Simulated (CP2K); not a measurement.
**CrH4S4 (Cr(SH)4): an attempt with CP2K**

Wanted: a single-point energy of CrH4S4 (Cr(SH)4).

The calculation is run with CP2K 2026.2.

## Step 1: The system as given

CrH4S4: 9 atoms, total charge 0, spin state triplet. As SMILES, `[SH][Cr]([SH])([SH])[SH]`. Geometry: a GFN2-xTB relaxation, a rough one for these elements and not checked as a minimum.

Bond lengths: Cr1–S2 2.225 Å, Cr1–S4 2.202 Å, Cr1–S6 2.283 Å, Cr1–S8 2.227 Å, S2–H3 1.329 Å, S4–H5 1.335 Å, S6–H7 1.331 Å, S8–H9 1.330 Å. Angles: S2–Cr1–S4 115.8°, S2–Cr1–S6 98.9°, S2–Cr1–S8 116.8°, S4–Cr1–S6 109.0°, S4–Cr1–S8 114.3°, S6–Cr1–S8 98.9°, Cr1–S2–H3 103.0°, Cr1–S4–H5 99.8°, Cr1–S6–H7 100.8°, Cr1–S8–H9 104.7°.

## Step 2: The input as written

File mol.inp:

```
&GLOBAL
  PROJECT_NAME mol
  RUN_TYPE ENERGY
  PRINT_LEVEL MEDIUM
&END GLOBAL

&FORCE_EVAL
  METHOD QS
  &DFT
    MULTIPLICITY 3
    SPIN_POLARIZED T
    &QUICKSTEP
      METHOD XTB
      EPS_DEFAULT 1.0E-10
      &XTB
        GFN_TYPE TBLITE
        &TBLITE
          METHOD GFN1
        &END TBLITE
        CHECK_ATOMIC_CHARGES F
      &END XTB
    &END QS
    &POISSON
      PERIODIC NONE
      POISSON_SOLVER ANALYTIC
    &END POISSON
    # self-consistent field
    &SCF
      SCF_GUESS ATOMIC
      EPS_SCF 1.0E-06
      MAX_SCF 150
      ADDED_MOS 8
      &DIAGONALIZATION
        ALGORITHM STANDARD
      &END DIAGONALIZATION
      &MIXING
        METHOD DIRECT_P_MIXING
        ALPHA 0.4
      &END MIXING
      &SMEAR ON
        METHOD FERMI_DIRAC
        ELECTRONIC_TEMPERATURE [K] 300
      &END SMEAR
    &END SCF
    # extra output
    &PRINT
      &MOMENTS
        PERIODIC F
        REFERENCE COM
        MAX_MOMENT 1
      &END MOMENTS
      &MO ON
        ENERGIES T
        OCCUPATION_NUMBERS T
        NDIGITS 6
        &EACH
          QS_SCF 0
        &END EACH
        ADD_LAST NUMERIC
      &END MO
      &HIRSHFELD OFF
      &END HIRSHFELD
    &END PRINT
  &END DFT
  &SUBSYS
    &CELL
      ABC 14.9 13.4 14.3
      PERIODIC NONE
    &END CELL
    &COORD
      Cr     7.403305     6.524550     6.970845
      S      7.364335     6.842990     9.172875
      H      7.488995     8.161310     9.286055
      S      9.397585     6.522030     6.036285
      H      9.876145     5.376620     6.526485
      S      6.282825     8.405570     6.322335
      H      6.170925     8.191160     5.013945
      S      6.006635     4.994430     6.154105
      H      5.023855     5.697150     5.599215
    &END COORD
  &END SUBSYS
&END FORCE_EVAL
```

Launch:

```
$ OMP_NUM_THREADS=1 cp2k.psmp -i mol.inp -o mol.out
```

Output:

```text
Possible matches for unknown subsection

 QUICKSTEP

   keyword UKS in section %__ROOT__%FORCE_EVAL%DFT score:  104
   keyword MULTIP in section %__ROOT__%FORCE_EVAL%DFT score:  104
   keyword ROKS in section %__ROOT__%FORCE_EVAL%DFT score:  103
   enum MULLIKEN in section %__ROOT__%FORCE_EVAL%DFT for keyword PLUS_U_METHOD score:  103
   keyword SUBCELLS in section %__ROOT__%FORCE_EVAL%DFT score:  103

 *******************************************************************************
 *   ___                                                                       *
 *  /   \                                                                      *
 * [ABORT]                                                                     *
 *  \___/               unknown subsection QUICKSTEP of section DFT            *
 *    |                                                                        *
 *  O/|                                                                        *
 * /| |                                                                        *
 * / \                                               input/input_parsing.F:192 *
 *******************************************************************************

 ===== Routine Calling Stack =====

            4 section_vals_parse
            3 section_vals_parse
            2 section_vals_parse
            1 read_input

Program received signal SIGABRT: Process abort signal.

Backtrace for this error:
#0  0x5e831c5bf957 in ???
#1  0x5e833ce74cac in __pthread_kill_implementation
#2  0x5e833ce1bfb7 in raise
#3  0x5e833ce05d37 in abort
#4  0x5e831cc92d83 in ???
#5  0x5e831cc94297 in ???
#6  0x5e831ce03e77 in ???
#7  0x5e831ce038f7 in ???
#8  0x5e831ce038f7 in ???
#9  0x5e831c6d9807 in ???
#10  0x5e831cf44e8b in ???
#11  0x5e831cf49d0b in ???
#12  0x5e831c660db3 in ???
#13  0x5e831c65ef13 in ???
#14  0x5e833ce06573 in __libc_start_call_main
#15  0x5e833ce06657 in __libc_start_main_impl
#16  0x5e831c65f06f in ???
#17  0xffffffffffffffff in ???
```

Wall time 0.49 s (1 thread of Arm Neoverse N1, shared host); peak memory 0.13 GiB.

## Step 3: What went wrong

The program refused the input.

The log says `\___/               unknown subsection QUICKSTEP of section DFT`. Cause: unknown section.
